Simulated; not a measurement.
# A workflow on H2 (SMILES [H][H])

Aim: a structure relaxation (CCSD/3-21G), then vibrational wavenumbers, then a single-point energy (MP2/def2-SV(P)) of H2. 

The calculation is run with an electronic-structure code.

### 1 The structure to begin with

H2: 2 atoms, total charge 0, spin state singlet. SMILES: `[H][H]`. The start is not the relaxed shape. The run starts from this shape.

Bond lengths: H1–H2 0.843 Å.

### 2 A geometry optimisation at CCSD/3-21G (run 1)

run.yaml

```yaml
crystal:
  periodic: [false, false, false]
  atoms:
    - {symbol: H, position_ang: [0.310434, -0.156702, 0.087146]}
    - {symbol: H, position_ang: [-0.415217, 0.200680, -0.151071]}
basis:
  gaussian: {orbitals: 3-21G.json}
correlation: {method: ccsd}
scf: {omitted_lower_state_checks: [cluster_reference]}
relax: {}
```

The basis set 3-21G is read from a file made from the Basis Set Exchange's data (not shown).

Run with:

```console
dft run run.yaml --threads 1 --pin off --max-ram 2610MiB --events-out events.jsonl --progress --plain --runs-dir runs
```

Standard output:

```text
Warning: RAYON_NUM_THREADS=1 ignored (pool sized by the plan → 1); use --threads N
The last accepted step is kept in runs//last_step.txt (removed where the run ends without a failure and the disk answers)
[... 79 lines left out ...]
Total energy: -31.23533647 eV, -1.1478774431 hartree
[... 2 lines left out ...]
Dipole moment:     0.000000    -0.000000     0.000000 e Å
Checks for a lower state left out: cluster_reference
```

Wall time 0.22 s (1 thread of Arm Neoverse V1, shared host).

Step by step:

| step | energy from the first frame kept (eV) | largest force (eV/Å) |
| --- | --- | --- |
| 1 | 0.0000 | 2.4610 |
| 2 | -0.1185 | 0.8258 |
| 3 | -0.1272 | 0.0148 |
| 4 | -0.1272 | 0.0002 |

After the run. Bond lengths: H1–H2 0.750 Å.

### 3 Vibrational wavenumbers at CCSD/3-21G (run 2)

input.yaml

```yaml
crystal:
  periodic: [false, false, false]
  atoms:
    - {symbol: H, position_ang: [0.270238, -0.136906, 0.073950]}
    - {symbol: H, position_ang: [-0.375021, 0.180884, -0.137875]}
basis:
  gaussian:
    orbitals: 3-21G.json
correlation:
  method: ccsd
scf:
  omitted_lower_state_checks: [cluster_reference]
phonons:
  temperatures: {t_min: 100, t_max: 600, t_step: 100}
```

The basis set 3-21G is read from a file made from the Basis Set Exchange's data (not shown).

Run with:

```console
dft run input.yaml --threads 1 --pin off --max-ram 2610MiB --events-out events.jsonl --progress --plain --runs-dir runs
```

Standard output:

```text
Warning: RAYON_NUM_THREADS=1 ignored (pool sized by the plan → 1); use --threads N
[... 101 lines left out ...]
Total energy: -31.23533654 eV, -1.1478774458 hartree
[... 2 lines left out ...]
Dipole moment:    -0.000000     0.000000    -0.000000 e Å
[... 1 line left out ...]
Checks for a lower state left out: cluster_reference
```

Wall time 0.28 s (1 thread of Arm Neoverse V1, shared host).

### 4 A single-point energy at MP2/def2-SV(P) (run 3)

job.yaml

```yaml
crystal:
  periodic: [false, false, false]
  atoms:
    - {symbol: H, position_ang: [0.270238, -0.136906, 0.073950]}
    - {symbol: H, position_ang: [-0.375021, 0.180884, -0.137875]}
basis:
  gaussian:
    orbitals: def2-SV_P_.json
correlation:
  method: mp2
output: {orbitals: {seedname: orbitals}}
```

The basis set def2-SV(P) is read from a file made from the Basis Set Exchange's data (not shown).

Run with:

```console
dft run job.yaml --threads 1 --pin off --max-ram 2610MiB --events-out events.jsonl --progress --plain --runs-dir runs
```

Standard output:

```text
Warning: RAYON_NUM_THREADS=1 ignored (pool sized by the plan → 1); use --threads N
Functional definition: HF
  name "HF"
  exchange = exact_x
  correlation = 0
65 factors; integrals over basis functions are off by at most 5.9e-6 eV
mean field evaluation 1: about -30.5258 eV, gradient 3.9e0 eV
mean field evaluation 2: about -30.5238 eV, gradient 3.9e0 eV
mean field evaluation 4: about -30.6021 eV, gradient 3.5e-3 eV
mean field evaluation 8: about -30.6021 eV, gradient 6.9e-7 eV
mean field -30.60206052 eV, -1.1246049813 hartree, gradient 6.9e-7 eV, S^2 0.000000; 0 other end points of the search recorded, 0 dependent functions left out
reference -30.60206052 eV, -1.1246049813 hartree; 1, 1 occupied and 3, 3 virtual orbitals, 65 factors
second order -0.43335350 eV of doubles, -0.00000000 eV of singles
Total energy: -31.03541402 eV, -1.1405304285 hartree
```

It took 0.04 s on 1 thread of Arm Neoverse V1, shared host.

### 5 Outcome

```
                                                    quantity        value
                  run 1, CCSD/3-21G: total energy at the end  -1.14788 Eh
       run 1, CCSD/3-21G: dipole moment (correlated density)       0.00 D
                       run 1, CCSD/3-21G: correlation energy    -25.1 mEh
                              run 1, CCSD/3-21G: bond length      0.750 Å
                            run 1, CCSD/3-21G: T1 diagnostic        0.004
                 run 2, CCSD/3-21G: largest force on an atom   0.000 eV/Å
                      run 2, CCSD/3-21G: harmonic wavenumber    4382 cm⁻¹
                        run 2, CCSD/3-21G: zero-point energy  26.2 kJ/mol
                         run 3, MP2/def2-SV(P): total energy  -1.14053 Eh
  run 3, MP2/def2-SV(P): HOMO energy (Hartree–Fock orbitals)    -16.07 eV
  run 3, MP2/def2-SV(P): LUMO energy (Hartree–Fock orbitals)      5.31 eV
run 3, MP2/def2-SV(P): HOMO–LUMO gap (Hartree–Fock orbitals)     21.38 eV
                   run 3, MP2/def2-SV(P): correlation energy    -15.9 mEh
```

**Reading.** The optimisation (run 1, CCSD/3-21G) took 3 steps and changed the energy by -0.127 eV. The one mode is real, so the shape is a minimum at this level.
